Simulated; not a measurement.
# B2Pb: one candidate of a structure search, part 2 of 2

Aim: relax a trial structure of B2Pb and see where it ends.

DFT PBE, scalar-relativistic, plane waves, PAW.

## 4. Final relaxation

The end of the coarse run is made exact in the group found at a tolerance of 0.06 Å and reduced to its primitive cell.

Input file input.yaml:

```yaml
crystal:
  lattice:
    - [3.2285010379, 0.0, 0.0]
    - [-1.614250519, 2.795963915, 0.0]
    - [0.0, 0.0, 9.6748548669]
  atoms:
    - { symbol: B, position: [0.0, 0.0, 0.5806077357] }
    - { symbol: B, position: [0.0, 0.0, 0.0] }
    - { symbol: B, position: [0.0, 0.0, 0.4193922643] }
    - { symbol: B, position: [0.6666666667, 0.3333333333, 0.5] }
    - { symbol: Pb, position: [0.3333333333, 0.6666666667, 0.7968172005] }
    - { symbol: Pb, position: [0.3333333333, 0.6666666667, 0.2031827995] }
basis:
  ecutwfc: 420
kpoints:
  mp_grid: { grid: [15, 15, 4] }
hamiltonian:
  xc: pbe
scf:
  occupations: { method: gaussian, width: 0.1 }
output:
  forces: true
  stress: true
  eigenvalues: true
relax:
  adjacent_minimum: "off"
  f_tol: 0.01
  max_steps: 80
  cell: { stress_tol: 0.05 }
```

Launch:

```
> dft run input.yaml --threads 1 --pin off --max-ram 2560MiB --backend cpu --events-out ev --progress --plain --runs-dir out
```

Standard output:

```text
Warning: RAYON_NUM_THREADS=1 ignored (pool sized by the plan → 1); use --threads N
Engine: dft, aarch64-unknown-linux-gnu
Pseudopotentials: kind: paw
Pseudopotential: B, paw, valence charge 3, recommended cutoff 420 eV (normal), B.paw
Pseudopotential: Pb, paw, valence charge 14, recommended cutoff 420 eV (normal), Pb.paw
Functional definition: PBE
  parameter kappa = 0.804
  parameter beta = 0.06672455060314922
  exchange = pbe_x(kappa = kappa, mu = beta*pi^2/3)
  correlation = pbe_c(beta = beta)
Crystal: 6 atoms, lattice volume = 87.333 Å³
Basis set: ecut = 420 eV, 1749 PW (Γ), exchange–correlation on 48×48×144 points (8 copies of the dense FFT grid, shifted against one another)
Bands: 26, of which v1, the nominal top of the filled ones, is band 20 counted from 1 (19 counted from 0)
Symmetry: 12 space group operations
Space group: P-6m2 (ITA 187), of the structure as read, at distance tolerance 4.4e-5 Å
k-points: 81 of 900 (time reversal used)
Non-local potential: B, projectors of the file, l = 0: 2, l = 1: 2, l = 2: 1
Non-local potential: Pb, projectors of the file, l = 0: 2, l = 1: 2, l = 2: 2, l = 3: 2
PAW form: soft (Blöchl's): semilocal exchange-correlation on the pseudo side does not see the compensation charge
PAW one-centre angular grid: B, 110 points (default); XC on 64 Gauss nodes
PAW one-centre angular grid: Pb, 590 points (default); XC on 64 Gauss nodes
Initial density: superposition of atomic densities (neutral atoms: chi_scale 0, normalization atom), corrected by the library's trained network
Initial wavefunctions: pseudopotential atomic-orbital guess
Functional: x = pbe(κ = 0.804, μ = 0.2195149727645171), c = pbe(β = 0.06672455060314922)
SCF iter   1: F=—  HF=-24429.398451 eV  |F-HF|=—  |Δ(HF+E_count)|=         —  Δρ=5.00e-3  dr2=1.73e-1  ethr=1.77e-3  ⟨swp⟩=7.7  Hψ=11383  notcnv=0
preconditioner: auto → Kerker (q_TF=auto, 2.395 Å⁻¹)  [metal: Δε(μ)=0.016 eV  Ē_g=13.907 eV  σ=0.100 eV  W_gap=0.09  n_scr=24 (ndim 8)  ℏωp=25.1 eV  f_vac=0.000  D(μ)=1.93/eV (n_scr^D=6)]
SCF iter   2: F=—  HF=-24429.387246 eV  |F-HF|=—  |Δ(HF+E_count)|=   1.12e-2  Δρ=2.30e-3  dr2=4.25e-2  ethr=4.33e-4  ⟨swp⟩=1.1  Hψ=2762  notcnv=0  defer=1
SCF iter   3: F=—  HF=-24429.383965 eV  |F-HF|=—  |Δ(HF+E_count)|=   3.28e-3  Δρ=7.83e-4  dr2=3.36e-3  ethr=1.06e-4  ⟨swp⟩=1.3  Hψ=2022  notcnv=0  defer=1
SCF iter   4: F=—  HF=-24429.383499 eV  |F-HF|=—  |Δ(HF+E_count)|=   4.66e-4  Δρ=2.11e-4  dr2=6.67e-5  ethr=8.39e-6  ⟨swp⟩=1.9  Hψ=2195  notcnv=0  defer=1
SCF iter   5: F=—  HF=-24429.383508 eV  |F-HF|=—  |Δ(HF+E_count)|=   9.68e-6  Δρ=8.64e-5  dr2=1.37e-5  ethr=1.67e-7  ⟨swp⟩=2.1  Hψ=2793  notcnv=0  defer=6
SCF iter   6: F=—  HF=-24429.383510 eV  |F-HF|=—  |Δ(HF+E_count)|=   1.44e-6  Δρ=2.43e-5  dr2=6.38e-7  ethr=3.43e-8  ⟨swp⟩=2.0  Hψ=2743  notcnv=0  defer=6
SCF iter   7: F=-24429.383510 eV  HF=-24429.383510 eV  |F-HF|=1.87e-8  |Δ(HF+E_count)|=   3.05e-7  Δρ=6.93e-6  dr2=8.15e-8  ethr=2.50e-10  ⟨swp⟩=9.4  Hψ=11135  notcnv=0
SCF 1 converged in 7 iterations: F = -24429.383510 eV  dr2 = 8.15e-8
relax step   1: F+E_penalty+E_count = -24429.38351012 eV  Δ(F+E_penalty+E_count) = +0.000e0 eV  max|allowed force component| = 1.367e-1 eV/Å  Δτ_max = 0.0000 Å  P = -0.121 GPa  Ω = 87.333 Å³  (7 SCF iters, dr2 threshold 1.00e-7 eV, accepted)
Crystal: 6 atoms, lattice volume = 86.626 Å³
Basis set: ecut = 420 eV, 1737 PW (Γ), exchange–correlation on 48×48×144 points (8 copies of the dense FFT grid, shifted against one another)
Initial density: handed on by an earlier stage of this run
Initial wavefunctions: those handed on with the density
iter 1 solved again at ethr=2.27e-5 eV; its pass at ethr=3.10e-3 eV (dr2=9.07e-3 eV) is discarded
SCF iter   1: F=—  HF=-24429.390240 eV  |F-HF|=—  |Δ(HF+E_count)|=         —  Δρ=2.52e-3  dr2=9.13e-3  ethr=2.27e-5  ⟨swp⟩=2.0  Hψ=13134  notcnv=0
preconditioner: auto → Kerker (q_TF=auto, 2.399 Å⁻¹)  [metal: Δε(μ)=0.010 eV  Ē_g=13.913 eV  σ=0.100 eV  W_gap=0.05  n_scr=24 (ndim 8)  ℏωp=25.2 eV  f_vac=0.000  D(μ)=1.92/eV (n_scr^D=6)]
SCF iter   2: F=—  HF=-24429.388303 eV  |F-HF|=—  |Δ(HF+E_count)|=   1.94e-3  Δρ=1.28e-3  dr2=3.90e-3  ethr=2.27e-5  ⟨swp⟩=1.7  Hψ=2219  notcnv=0
SCF iter   3: F=—  HF=-24429.387608 eV  |F-HF|=—  |Δ(HF+E_count)|=   6.95e-4  Δρ=4.15e-4  dr2=8.24e-4  ethr=9.76e-6  ⟨swp⟩=1.8  Hψ=2336  notcnv=0
SCF iter   4: F=—  HF=-24429.387512 eV  |F-HF|=—  |Δ(HF+E_count)|=   9.63e-5  Δρ=1.14e-4  dr2=5.16e-5  ethr=2.06e-6  ⟨swp⟩=2.1  Hψ=2669  notcnv=0
SCF iter   5: F=—  HF=-24429.387516 eV  |F-HF|=—  |Δ(HF+E_count)|=   4.29e-6  Δρ=3.87e-5  dr2=3.84e-6  ethr=1.29e-7  ⟨swp⟩=1.9  Hψ=2346  notcnv=0
SCF iter   6: F=-24429.387516 eV  HF=-24429.387516 eV  |F-HF|=1.22e-8  |Δ(HF+E_count)|=   2.56e-7  Δρ=1.23e-5  dr2=1.98e-7  ethr=1.50e-9  ⟨swp⟩=7.5  Hψ=10512  notcnv=0
SCF 2 converged in 6 iterations: F = -24429.387516 eV  dr2 = 1.98e-7
relax step   2: F+E_penalty+E_count = -24429.38751600 eV  Δ(F+E_penalty+E_count) = -4.006e-3 eV  max|allowed force component| = 8.482e-2 eV/Å  Δτ_max = 0.0435 Å  P = +0.414 GPa  Ω = 86.626 Å³  energy of the carried Pulay correction = +4.377e-4 eV  (6 SCF iters, dr2 threshold 6.00e-7 eV, accepted)
Crystal: 6 atoms, lattice volume = 86.913 Å³
Basis set: ecut = 420 eV, 1735 PW (Γ), exchange–correlation on 48×48×144 points (8 copies of the dense FFT grid, shifted against one another)
iter 1 solved again at ethr=5.66e-6 eV; its pass at ethr=3.10e-3 eV (dr2=2.27e-3 eV) is discarded
SCF iter   1: F=—  HF=-24429.390035 eV  |F-HF|=—  |Δ(HF+E_count)|=         —  Δρ=9.95e-4  dr2=2.30e-3  ethr=5.66e-6  ⟨swp⟩=2.0  Hψ=12438  notcnv=0
preconditioner: auto → Kerker (q_TF=auto, 2.397 Å⁻¹)  [metal: Δε(μ)=0.030 eV  Ē_g=13.927 eV  σ=0.100 eV  W_gap=0.17  n_scr=24 (ndim 8)  ℏωp=25.2 eV  f_vac=0.000  D(μ)=1.94/eV (n_scr^D=6)]
SCF iter   2: F=—  HF=-24429.389712 eV  |F-HF|=—  |Δ(HF+E_count)|=   3.23e-4  Δρ=5.30e-4  dr2=1.03e-3  ethr=5.66e-6  ⟨swp⟩=1.0  Hψ=2110  notcnv=0
SCF iter   3: F=—  HF=-24429.389536 eV  |F-HF|=—  |Δ(HF+E_count)|=   1.76e-4  Δρ=1.63e-4  dr2=8.19e-5  ethr=2.57e-6  ⟨swp⟩=1.3  Hψ=2153  notcnv=0
SCF iter   4: F=—  HF=-24429.389521 eV  |F-HF|=—  |Δ(HF+E_count)|=   1.55e-5  Δρ=5.90e-5  dr2=1.04e-5  ethr=2.05e-7  ⟨swp⟩=2.0  Hψ=2566  notcnv=0
SCF iter   5: F=-24429.389519 eV  HF=-24429.389519 eV  |F-HF|=1.78e-7  |Δ(HF+E_count)|=   1.46e-6  Δρ=1.93e-5  dr2=5.88e-7  ethr=1.50e-9  ⟨swp⟩=5.9  Hψ=10974  notcnv=0
SCF 3 converged in 5 iterations: F = -24429.389519 eV  dr2 = 5.88e-7
relax step   3: F+E_penalty+E_count = -24429.38951909 eV  Δ(F+E_penalty+E_count) = -2.003e-3 eV  max|allowed force component| = 6.430e-2 eV/Å  Δτ_max = 0.0168 Å  P = +0.011 GPa  Ω = 86.913 Å³  energy of the carried Pulay correction = +2.596e-4 eV  (5 SCF iters, dr2 threshold 6.00e-7 eV, accepted)
Crystal: 6 atoms, lattice volume = 86.840 Å³
iter 1 solved again at ethr=4.51e-8 eV; its pass at ethr=3.10e-3 eV (dr2=1.81e-5 eV) is discarded
SCF iter   1: F=—  HF=-24429.389646 eV  |F-HF|=—  |Δ(HF+E_count)|=         —  Δρ=1.44e-4  dr2=2.07e-5  ethr=4.51e-8  ⟨swp⟩=2.3  Hψ=12164  notcnv=0
preconditioner: auto → Kerker (q_TF=auto, 2.398 Å⁻¹)  [metal: Δε(μ)=0.027 eV  Ē_g=13.919 eV  σ=0.100 eV  W_gap=0.15  n_scr=24 (ndim 8)  ℏωp=25.2 eV  f_vac=0.000  D(μ)=1.93/eV (n_scr^D=6)]
SCF iter   2: F=—  HF=-24429.389650 eV  |F-HF|=—  |Δ(HF+E_count)|=   4.15e-6  Δρ=8.09e-5  dr2=6.89e-6  ethr=4.51e-8  ⟨swp⟩=1.1  Hψ=2122  notcnv=0
SCF iter   3: F=-24429.389648 eV  HF=-24429.389648 eV  |F-HF|=5.19e-8  |Δ(HF+E_count)|=   1.87e-6  Δρ=1.13e-5  dr2=1.43e-7  ethr=6.46e-10  ⟨swp⟩=5.3  Hψ=10730  notcnv=0
SCF 4 converged in 3 iterations: F = -24429.389648 eV  dr2 = 1.43e-7
relax step   4: F+E_penalty+E_count = -24429.38964843 eV  Δ(F+E_penalty+E_count) = -1.293e-4 eV  max|allowed force component| = 2.229e-2 eV/Å  Δτ_max = 0.0015 Å  P = +0.045 GPa  Ω = 86.840 Å³  energy of the carried Pulay correction = +3.049e-4 eV  (3 SCF iters, dr2 threshold 2.58e-7 eV, accepted)
Crystal: 6 atoms, lattice volume = 86.873 Å³
iter 1 solved again at ethr=6.93e-8 eV; its pass at ethr=3.10e-3 eV (dr2=2.77e-5 eV) is discarded
SCF iter   1: F=—  HF=-24429.389638 eV  |F-HF|=—  |Δ(HF+E_count)|=         —  Δρ=1.16e-4  dr2=2.76e-5  ethr=6.93e-8  ⟨swp⟩=2.7  Hψ=12216  notcnv=0
preconditioner: auto → Kerker (q_TF=auto, 2.397 Å⁻¹)  [metal: Δε(μ)=0.025 eV  Ē_g=13.918 eV  σ=0.100 eV  W_gap=0.14  n_scr=24 (ndim 8)  ℏωp=25.2 eV  f_vac=0.000  D(μ)=1.93/eV (n_scr^D=6)]
SCF iter   2: F=—  HF=-24429.389642 eV  |F-HF|=—  |Δ(HF+E_count)|=   3.98e-6  Δρ=5.39e-5  dr2=5.35e-6  ethr=6.91e-8  ⟨swp⟩=1.2  Hψ=2128  notcnv=0
SCF iter   3: F=—  HF=-24429.389641 eV  |F-HF|=—  |Δ(HF+E_count)|=   1.47e-6  Δρ=1.37e-5  dr2=3.68e-7  ethr=1.34e-8  ⟨swp⟩=2.0  Hψ=2538  notcnv=0
SCF iter   4: F=-24429.389641 eV  HF=-24429.389641 eV  |F-HF|=1.69e-8  |Δ(HF+E_count)|=   1.10e-7  Δρ=3.90e-6  dr2=2.80e-8  ethr=7.76e-11  ⟨swp⟩=4.7  Hψ=10291  notcnv=0
SCF 5 converged in 4 iterations: F = -24429.389641 eV  dr2 = 2.80e-8
relax step   5: F+E_penalty+E_count = -24429.38964078 eV  Δ(F+E_penalty+E_count) = +7.647e-6 eV  max|allowed force component| = 2.470e-3 eV/Å  Δτ_max = 0.0009 Å  P = -0.012 GPa  Ω = 86.873 Å³  energy of the carried Pulay correction = +2.841e-4 eV  (4 SCF iters, dr2 threshold 3.10e-8 eV, accepted)
Basis set: ecut = 420 eV, 1735 PW (Γ), exchange–correlation on 48×48×128 points (8 copies of the dense FFT grid, shifted against one another)
Initial wavefunctions: pseudopotential atomic-orbital guess (no wavefunctions were taken with the density)
iter 1 solved again at ethr=1.31e-7 eV; its pass at ethr=3.10e-3 eV (dr2=5.23e-5 eV) is discarded
SCF iter   1: F=—  HF=-24429.389329 eV  |F-HF|=—  |Δ(HF+E_count)|=         —  Δρ=2.76e-5  dr2=9.55e-8  ethr=1.31e-7  ⟨swp⟩=3.3  Hψ=17492  notcnv=0
SCF iter   2: F=—  HF=-24429.389334 eV  |F-HF|=—  |Δ(HF+E_count)|=   5.48e-6  Δρ=1.47e-5  dr2=2.90e-8  ethr=2.39e-10  ⟨swp⟩=2.7  Hψ=3682  notcnv=0
SCF iter   3: F=—  HF=-24429.389334 eV  |F-HF|=—  |Δ(HF+E_count)|=   2.02e-7  Δρ=1.10e-6  dr2=2.51e-9  ethr=7.24e-11  ⟨swp⟩=2.0  Hψ=2930  notcnv=0
SCF iter   4: F=—  HF=-24429.389334 eV  |F-HF|=—  |Δ(HF+E_count)|=  3.27e-11  Δρ=4.08e-7  dr2=3.11e-10  ethr=6.27e-12  ⟨swp⟩=1.0  Hψ=2110  notcnv=0
SCF iter   5: F=-24429.389334 eV  HF=-24429.389334 eV  |F-HF|=2.18e-11  |Δ(HF+E_count)|=  1.82e-11  Δρ=1.12e-7  dr2=3.74e-11  ethr=1.00e-12  ⟨swp⟩=6.9  Hψ=9945  notcnv=0
SCF 6 converged in 5 iterations: F = -24429.389334 eV  dr2 = 3.74e-11
relax step   6: F+E_penalty+E_count = -24429.38933432 eV  Δ(F+E_penalty+E_count) = +3.065e-4 eV  max|allowed force component| = 2.684e-3 eV/Å  Δτ_max = 0.0000 Å  P = -0.014 GPa  Ω = 86.873 Å³  stress off target by 1.58e-2 GPa  SCF on the basis re-selected at this cell (its energy is not comparable with the rows above)  (5 SCF iters)
basis re-selected at this cell: Δ(F+E_penalty+E_count) = +3.065e-4 eV, ΔP = -0.002 GPa vs the last step (what re-selecting the basis moved, of the pressure what is left beyond the Pulay correction that the steps carried, after the strain that the cell walked since its last selection, with what the two solves' SCF thresholds leave and, on support functions, any second-order correction that the steps lacked; it is no measure of the basis error at this ecutwfc). The dense FFT grid was sized anew with the basis: this SCF ran on 24×24×64 points, the steps before it on 24×24×72, so part of this shift can come from that change (see relax.cell in the input reference). This SCF's stress stands 1.58e-2 GPa from its target on what of the cell is left free (relax.cell.stress_tol is 5.00e-2 GPa) and its largest allowed force component is 2.68e-3 eV/Å (relax.f_tol is 1.00e-2 eV/Å): within both
SCF converged after 5 iterations
Free energy (F): -24429.389334 eV
Harris-Foulkes:  -24429.389334 eV  (|F-HF|=2.18e-11)
Internal energy: -24429.379683 eV  (E = F + TS)
E sigma→0 (E₀):  -24429.384509 eV
Entropy (-TS):   -0.009651 eV (-1.609 meV/atom)
Fermi energy:    10.986442 eV
--- Per-component energies (eV) ---
  E_band       = -9.022464
  E_kinetic    = 753.950625
  E_local      = -2198.594958  (includes V_loc(G=0)·N_el)
  E_nonlocal   = 750.723485
  E_hartree    = 889.142140
  E_xc         = -564.186854
  E_vxc        = -410.154855  (∫ρ·V_xc dr)
  E_paw        = -21127.278454  (= ΣΔE_a)
  E_vpaw       = -683.231145  (= ΣTr[D̂ρ^β])
  E_aug_tail   = 0.000090  (compensation charges beyond the density's cutoff)
  E_ewald      = -2933.135757
  E_smearing   = -0.009651  (= −TS)
  E_closure    = -0.000000  (closes the sum)
  Σ components = -24429.389334   (vs F -24429.389334, Δ=0.00e0)
--- Forces (eV/Å), atoms counted from 1 ---
  atom   1  B      0.00000000     0.00000000    -0.00268435
  atom   2  B     -0.00000000     0.00000000     0.00000000
  atom   3  B      0.00000000    -0.00000000     0.00268435
  atom   4  B      0.00000000     0.00000000     0.00000000
  atom   5  Pb    -0.00000000     0.00000000    -0.00075212
  atom   6  Pb    -0.00000000     0.00000000     0.00075212
  max |Σ_I F_I| component: 1.99e-16 eV/Å
--- Stress (GPa, compression-positive) ---
       -0.013400       0.000000       0.000000
       -0.000000      -0.013400       0.000000
        0.000000       0.000000      -0.015806
  P = ⅓ Tr σ = -0.0142 GPa (-0.142 kbar)
--- Band table (eV; the first three rows and the last of 81) ---
  k-point 0: bands = ["-6.2446", "-6.2128", "-6.2128", "-6.2080", "-6.2080", "-6.1948", "-5.8415", "-5.8415", "-5.8226", "-5.8226", "-2.4482", "-0.9331", "-0.8767", "4.3656", "4.8466", "10.0001", "10.0001", "11.1709", "11.5549", "13.8337", "13.8337", "15.0592", "15.9321", "15.9321", "16.4844", "16.4844"]
  k-point 1: bands = ["-6.2429", "-6.2127", "-6.2127", "-6.2081", "-6.2081", "-6.1963", "-5.8414", "-5.8414", "-5.8227", "-5.8227", "-2.3710", "-1.4967", "-0.2406", "3.3795", "6.0994", "9.6554", "10.0003", "10.0003", "12.8193", "13.8365", "13.8365", "15.1788", "15.9179", "15.9179", "16.3643", "16.4905"]
  k-point 2: bands = ["-6.2411", "-6.2127", "-6.2127", "-6.2081", "-6.2081", "-6.1981", "-5.8413", "-5.8413", "-5.8228", "-5.8228", "-2.2437", "-1.8025", "0.1247", "2.8392", "7.3300", "8.3364", "10.0004", "10.0004", "13.4295", "13.8394", "13.8394", "15.5409", "15.8699", "15.9042", "15.9042", "16.4965"]
  k-point 80: bands = ["-6.1090", "-6.0618", "-6.0593", "-6.0399", "-6.0386", "-6.0243", "-6.0178", "-6.0107", "-5.8871", "-5.8134", "1.4750", "3.5264", "3.5913", "3.8755", "5.0539", "6.3006", "7.1627", "7.3447", "8.0399", "8.9583", "9.4686", "9.7081", "11.2429", "13.7723", "14.2636", "14.6270"]
--- Relaxed structure (5 steps of the walk, 5 accepted, 1 SCFs on fresh bases) ---
  F+E_penalty+E_count = -24429.38933432 eV   max|allowed force component| = 2.684e-3 eV/Å   (the final SCF, on the basis selected at the relaxed cell)
  cell:  # Å, volume = 86.8732 Å³
    - [3.239823467570535, 2.896883980808925e-11, -4.6248363743769006e-33]
    - [-1.619911733810355, 2.805769426678588, 5.7107915836011974e-33]
    - [-1.3859255481121657e-32, 1.1759368287012315e-32, 9.556797157056117]
  atoms:
    - { symbol: B, position: [-1.233581138454444e-17, -2.775557561562891e-17, 0.5819465975792124] }
    - { symbol: B, position: [-1.2335811384544453e-17, -2.7755575615628914e-17, 1.867732018380314e-21] }
    - { symbol: B, position: [-1.2335811384544447e-17, -2.775557561562892e-17, 0.41805340242078787] }
    - { symbol: B, position: [0.6666666666666667, 0.3333333333333333, 0.5000000000000001] }
    - { symbol: Pb, position: [0.3333333333333333, 0.6666666666666666, 0.7995828233965688] }
    - { symbol: Pb, position: [0.3333333333333333, 0.6666666666666666, 0.20041717660343145] }
```

It took 3.2 min on 1 thread of Arm Neoverse N1, shared host; peak memory 0.43 GiB.

Relaxation path:

| step | E - E(step 1) (eV/cell) | largest force component (eV/Å) | pressure (GPa) | volume (Å³) |
| --- | --- | --- | --- | --- |
| 1 | 0.0000 | 0.1367 | -0.12 | 87.33 |
| 2 | -0.0040 | 0.0848 | 0.41 | 86.63 |
| 3 | -0.0060 | 0.0643 | 0.01 | 86.91 |
| 4 | -0.0061 | 0.0223 | 0.04 | 86.84 |
| 5 | -0.0061 | 0.0025 | -0.01 | 86.87 |
| 6 | -0.0058 | 0.0027 | -0.01 | 86.87 |

Step 1 is the start. Step 6 repeats the geometry before it on a plane-wave basis chosen anew for that cell, so its energy need not be comparable with the rows above.

|  | before | after | change |
| --- | --- | --- | --- |
| a (Å) | 3.229 | 3.240 | +0.4 % |
| b (Å) | 3.229 | 3.240 | +0.4 % |
| c (Å) | 9.675 | 9.557 | -1.2 % |
| volume (Å³/atom) | 14.56 | 14.48 | -0.5 % |
| shortest distance (Å) | 1.560 | 1.566 | +0.4 % |
| space group (0.01 Å) | P-6m2 | P-6m2 | same |

The run keeps the 12 symmetry operations of the start, so it could not have lowered the symmetry.

## 5. Variant: occupations.method tetrahedron_uncorrected, accuracy low, ecutwfc left out, width left out

Input file input.yaml:

```yaml
crystal:
  lattice:
    - [3.2398234676, 0.0, 0.0]
    - [-1.6199117338, 2.8057694267, 0.0]
    - [0.0, 0.0, 9.5567971571]
  atoms:
    - { symbol: B, position: [0.0, 0.0, 0.5819465976] }
    - { symbol: B, position: [0.0, 0.0, 0.0] }
    - { symbol: B, position: [0.0, 0.0, 0.4180534024] }
    - { symbol: B, position: [0.6666666667, 0.3333333333, 0.5] }
    - { symbol: Pb, position: [0.3333333333, 0.6666666667, 0.7995828234] }
    - { symbol: Pb, position: [0.3333333333, 0.6666666667, 0.2004171766] }
kpoints:
  mp_grid: { grid: [15, 15, 4] }
hamiltonian:
  xc: pbe
scf:
  occupations: { method: tetrahedron_uncorrected }
output:
  forces: true
  eigenvalues: true
  stress: true
accuracy: low
```

Launch:

```
> dft run input.yaml --threads 1 --pin off --max-ram 2560MiB --backend cpu --events-out ev --progress --plain --runs-dir out
```

Standard output, shortened:

```text
Warning: RAYON_NUM_THREADS=1 ignored (pool sized by the plan → 1); use --threads N
[...]
[... 4 set-up lines as earlier in the session ...]
[...]
Crystal: 6 atoms, lattice volume = 86.873 Å³
Basis set: ecut = 420 eV, 1735 PW (Γ), exchange–correlation on 48×48×128 points (8 copies of the dense FFT grid, shifted against one another)
Bands: 26, of which v1, the nominal top of the filled ones, is band 20 counted from 1 (19 counted from 0)
[... 2 set-up lines as earlier in the session ...]
k-points: 81 of 900 (time reversal used)
[...]
SCF iter   1: F=—  HF=-24429.291537 eV  |F-HF|=—  |Δ(HF+E_count)|=         —  Δρ=5.23e-3  dr2=1.75e-1  ethr=1.77e-3  ⟨swp⟩=8.0  Hψ=11824  notcnv=0
[...]
SCF iter   7: F=-24429.276026 eV  HF=-24429.276026 eV  |F-HF|=3.42e-8  |Δ(HF+E_count)|=   3.44e-7  Δρ=6.14e-6  dr2=8.88e-8  ethr=2.50e-10  ⟨swp⟩=6.8  Hψ=8826  notcnv=0
[...]
SCF converged after 7 iterations
Free energy (F): -24429.276026 eV
[...]
E sigma→0 (E₀):  -24429.276026 eV
Entropy (-TS):   -0.000080 eV (-0.013 meV/atom)
Fermi energy:    10.935378 eV
[...]
--- Forces (eV/Å), atoms counted from 1 ---
  atom   1  B      0.00000000    -0.00000000    -0.07823205
  atom   2  B     -0.00000000     0.00000000     0.00000000
  atom   3  B      0.00000000    -0.00000000     0.07823205
  atom   4  B      0.00000000     0.00000000    -0.00000000
  atom   5  Pb     0.00000000    -0.00000000     0.01226301
  atom   6  Pb     0.00000000    -0.00000000    -0.01226301
[...]
--- Stress (GPa, compression-positive) ---
        0.253230      -0.000000       0.000000
        0.000000       0.253230      -0.000000
        0.000000      -0.000000       0.251282
  P = ⅓ Tr σ = 0.2526 GPa (2.526 kbar)
--- Band table (eV; the first three rows and the last of 81) ---
[... band rows left out ...]
[...]
```

Wall time 26 s (1 thread of Arm Neoverse N1, shared host); peak memory 0.39 GiB.

```
    run     ending         energy change  pressure (GPa)  gap (eV)  force (eV/Å)  cycles     time
 step 4  converged                     0             0.0      0.00          0.00       -  3.2 min
variant  converged  +18.1 meV/atom (σ→0)             0.3      0.00          0.08       7     26 s
```

Changing the smearing and accuracy level moves the energy by +18.1 meV/atom (σ→0 values), and the largest force goes from 0.00 to 0.08 eV/Å. These settings are too coarse to quote as the system's properties.

## 6. Outcome

This closing draws on all 2 parts. Changes of volume or cell count from the first structure of part 1.

```
                              quantity                                                                       value
symmetry at the end (tolerance 0.05 Å)                                                 space group P-6m2 (No. 187)
                     conventional cell  a = 3.240 Å, b = 3.240 Å, c = 9.557 Å, α = 90.00°, β = 90.00°, γ = 120.00°
                                volume                                                               14.48 Å³/atom
              energy over the elements                                                               +1.18 eV/atom
                       gap on the mesh                                                                none (metal)
```

The space group P-6m2 (No. 187) is kept, and the volume per atom shrinks by 3.4 % from the first guess. With a positive formation energy it can't be a ground state. No finished test with a distortion of lower symmetry is shown, so the end may be a saddle point. The runs treat Pb without spin-orbit coupling.
